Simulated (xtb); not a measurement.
**CH7Ge2NO (SMILES O=[CH][GeH2][NH][GeH3]): GFN0-xTB**

Aim: the vertical singlet–triplet gap of CH7Ge2NO at GFN0-xTB, from 2 runs. 

Program for the calculation: xtb 6.7.1.

17 further runs of the same task are left out: 17 set aside as unsound or not needed.

## 1. The system as given

CH7Ge2NO has 12 atoms, charge 0, and is taken as a singlet. SMILES: `O=[CH][GeH2][NH][GeH3]`. Geometry: a GFN2-xTB relaxation, a rough one for these elements and not checked as a minimum. This is one conformer, not always the lowest.

Bond lengths: O1–C2 1.198 Å, C2–Ge3 2.000 Å, Ge3–N4 1.810 Å, N4–Ge5 1.818 Å, C2–H6 1.108 Å, Ge3–H7 1.510 Å, Ge3–H8 1.518 Å, N4–H9 1.011 Å, Ge5–H10 1.495 Å, Ge5–H11 1.493 Å, Ge5–H12 1.505 Å. Some angles: O1–C2–Ge3 121.8°, C2–Ge3–N4 105.8°, Ge3–N4–Ge5 127.6°, O1–C2–H6 120.1°, Ge3–C2–H6 118.1°, C2–Ge3–H7 113.0°, C2–Ge3–H8 110.9°, N4–Ge3–H7 108.6°, N4–Ge3–H8 113.4°, Ge3–N4–H9 112.8°.

## 2. Energy and forces at GFN0-xTB

detailed.inp

```
$chrg 0
$spin 0
$end
```

coord

```
$coord
     -3.288142354110      4.514687992560      0.730360249907  o
     -2.407454390989      3.430193066898      2.512636547086  c
     -0.146718336316      0.429194597425      2.101394347845  ge
      0.285480925647      0.041857433660     -1.270179414667  n
      1.750358822935     -2.598241140532     -2.907853868790  ge
     -2.854110057806      4.068863805238      4.455709640210  h
      2.412443267959      0.787165417213      3.309723026453  h
     -1.268592044723     -1.881751480380      3.378338982038  h
     -0.969769652635      1.050990081472     -2.297018796266  h
      2.118439677489     -1.791932797676     -5.591189376714  h
      4.205623284877     -3.095654851056     -1.609158486903  h
      0.162478652195     -4.955372124822     -2.812781747460  h
$end
```

On the command line:

```sh
xtb coord --gfn0 --grad -I detailed.inp -P 1 > out.txt
```

What it wrote:

```text
* xtb version 6.7.1
[...]
[WARNING] Please study the warnings concerning your input carefully
-1- prog_main_parseArguments: The use of '--gfn0' is discouraged, please use '--gfn 0' next time
########################################################################
[...]
          :  # basis functions                  46          :
[...]
          :  # electrons                        30          :
[...]
 Zeroth order Hamiltonian       ...        0 min,  0.000 sec ( 11.324%)
[...]
         ::                     SUMMARY                     ::
         :::::::::::::::::::::::::::::::::::::::::::::::::::::
         :: total energy             -16.344421260594 Eh    ::
         :: gradient norm              0.033913908876 Eh/a0 ::
         :: HOMO-LUMO gap              2.540062326267 eV    ::
         ::.................................................::
         :: H0 energy                -16.182463820114 Eh    ::
         :: repulsion energy           0.142454300532 Eh    ::
         :: electrostat energy        -0.288713982287 Eh    ::
         :: -> Gsolv                   0.000000000000 Eh    ::
         ::    -> Gsasa                0.000000000000 Eh    ::
         ::    -> Gshift               0.000000000000 Eh    ::
         :: dispersion energy         -0.003237677282 Eh    ::
         :: short-range corr.         -0.012460081443 Eh    ::
         :: add. restraining           0.000000000000 Eh    ::
         :: total charge              -0.000000000000 e     ::
         :::::::::::::::::::::::::::::::::::::::::::::::::::::
[...]
        15        2.0000           -0.3862209             -10.5096 (HOMO)
        16                         -0.2928753              -7.9695 (LUMO)
[...]
     #   Z          covCN         q      C6AA      α(0)
     1   8 o        0.861    -0.442    22.453     6.358
     2   6 c        2.658     0.027    28.932     8.772
     3  32 ge       3.690     0.734   171.791    23.382
     4   7 n        2.526    -1.143    58.756    11.473
     5  32 ge       3.748     0.734   171.646    23.364
     6   1 h        0.922     0.097     1.815     2.107
     7   1 h        0.936    -0.082     4.962     3.483
     8   1 h        0.934    -0.096     5.436     3.645
     9   1 h        0.863     0.446     0.404     0.996
    10   1 h        0.939    -0.088     5.147     3.547
    11   1 h        0.939    -0.088     5.164     3.553
    12   1 h        0.937    -0.098     5.486     3.662
[...]
     #   Z sym  total        # sym  WBO       # sym  WBO       # sym  WBO
 ---------------------------------------------------------------------------
     1   8 o    2.131 --     2 c    1.952     3 ge   0.111
     2   6 c    3.866 --     1 o    1.952     6 h    0.921     3 ge   0.889
     3  32 ge   3.822 --     4 n    0.962     2 c    0.889     7 h    0.878
                             8 h    0.875     1 o    0.111
     4   7 n    3.036 --     5 ge   0.975     3 ge   0.962     9 h    0.931
     5  32 ge   3.744 --     4 n    0.975    10 h    0.902    11 h    0.898
                            12 h    0.896
     6   1 h    1.006 --     2 c    0.921
     7   1 h    0.974 --     3 ge   0.878
     8   1 h    0.974 --     3 ge   0.875
     9   1 h    0.965 --     4 n    0.931
    10   1 h    0.970 --     5 ge   0.902
    11   1 h    0.968 --     5 ge   0.898
[...]
          | TOTAL ENERGY              -16.344421260594 Eh   |
          | GRADIENT NORM               0.033913908876 Eh/α |
          | HOMO-LUMO GAP               2.540062326267 eV   |
           -------------------------------------------------
[...]
```

Standard error:

```text
normal termination of xtb
```

It took 0.038 s on 1 thread of Intel Xeon Platinum 8488C (Sapphire Rapids), shared host.

## 3. The triplet at the same level

.CHRG

```
0
```

.UHF

```
2
```

geom.xyz

```xyz
12
start
O     -1.74001000     2.38907000     0.38649000
C     -1.27397000     1.81518000     1.32963000
Ge    -0.07764000     0.22712000     1.11201000
N      0.15107000     0.02215000    -0.67215000
Ge     0.92625000    -1.37493000    -1.53877000
H     -1.51033000     2.15315000     2.35786000
H      1.27661000     0.41655000     1.75143000
H     -0.67131000    -0.99578000     1.78774000
H     -0.51318000     0.55616000    -1.21553000
H      1.12103000    -0.94825000    -2.95873000
H      2.22552000    -1.63815000    -0.85153000
H      0.08598000    -2.62227000    -1.48846000
```

On the command line:

```sh
xtb geom.xyz --grad --json --gfn 0 -P 1 > xtb.out 2> xtb.err
```

What it wrote (excerpt; [...] marks lines left out):

```text
* xtb version 6.7.1
[...]
          :  # basis functions                  46          :
[...]
          :  # electrons                        30          :
[...]
 Zeroth order Hamiltonian       ...        0 min,  0.000 sec ( 11.000%)
[...]
         ::                     SUMMARY                     ::
         :::::::::::::::::::::::::::::::::::::::::::::::::::::
         :: total energy             -16.251075687717 Eh    ::
         :: gradient norm              0.124687836895 Eh/a0 ::
         :: HOMO-LUMO gap              2.845211824808 eV    ::
         ::.................................................::
         :: H0 energy                -16.089118247240 Eh    ::
         :: repulsion energy           0.142454300536 Eh    ::
         :: electrostat energy        -0.288713982287 Eh    ::
         :: -> Gsolv                   0.000000000000 Eh    ::
         ::    -> Gsasa                0.000000000000 Eh    ::
         ::    -> Gshift               0.000000000000 Eh    ::
         :: dispersion energy         -0.003237677282 Eh    ::
         :: short-range corr.         -0.012460081443 Eh    ::
         :: add. restraining           0.000000000000 Eh    ::
         :: total charge              -0.000000000000 e     ::
         :::::::::::::::::::::::::::::::::::::::::::::::::::::
[...]
        16        1.0000           -0.2928753              -7.9695 (HOMO)
        17                         -0.1883157              -5.1243 (LUMO)
[...]
          | TOTAL ENERGY              -16.251075687717 Eh   |
          | GRADIENT NORM               0.124687836895 Eh/α |
          | HOMO-LUMO GAP               2.845211824808 eV   |
           -------------------------------------------------
[...]
```

Standard error:

```text
normal termination of xtb
```

It took 0.038 s on 1 thread of Intel Xeon Platinum 8488C (Sapphire Rapids), shared host.

## 4. Results

Level: GFN0-xTB.

```
                                        quantity         value
                           singlet: total energy  -16.34442 Eh
                          singlet: dipole moment        1.47 D
                            singlet: HOMO energy     -10.51 eV
                            singlet: LUMO energy      -7.97 eV
                          singlet: HOMO–LUMO gap       2.54 eV
                      singlet: dispersion energy  -8.50 kJ/mol
               singlet: largest force on an atom    1.276 eV/Å
         singlet: mean polarisability (D4 model)    94.3 bohr³
                           triplet: total energy  -16.25108 Eh
                          triplet: dipole moment        0.87 D
            triplet: HOMO energy (partly filled)      -7.97 eV
                            triplet: LUMO energy      -5.12 eV
                      triplet: dispersion energy  -8.50 kJ/mol
               triplet: largest force on an atom    4.480 eV/Å
         triplet: mean polarisability (D4 model)    94.3 bohr³
vertical energy of the triplet above the singlet      2.540 eV
```

**Reading.** The method runs without spin polarisation, so open shells lack the exchange term that lowers high spin: such gaps come out too high and can have the wrong sign. The largest force (singlet) is 1.28 eV/Å: the shape isn't a stationary point for this species at this level. At this shape the triplet lies 2.54 eV (59 kcal/mol) above the singlet.
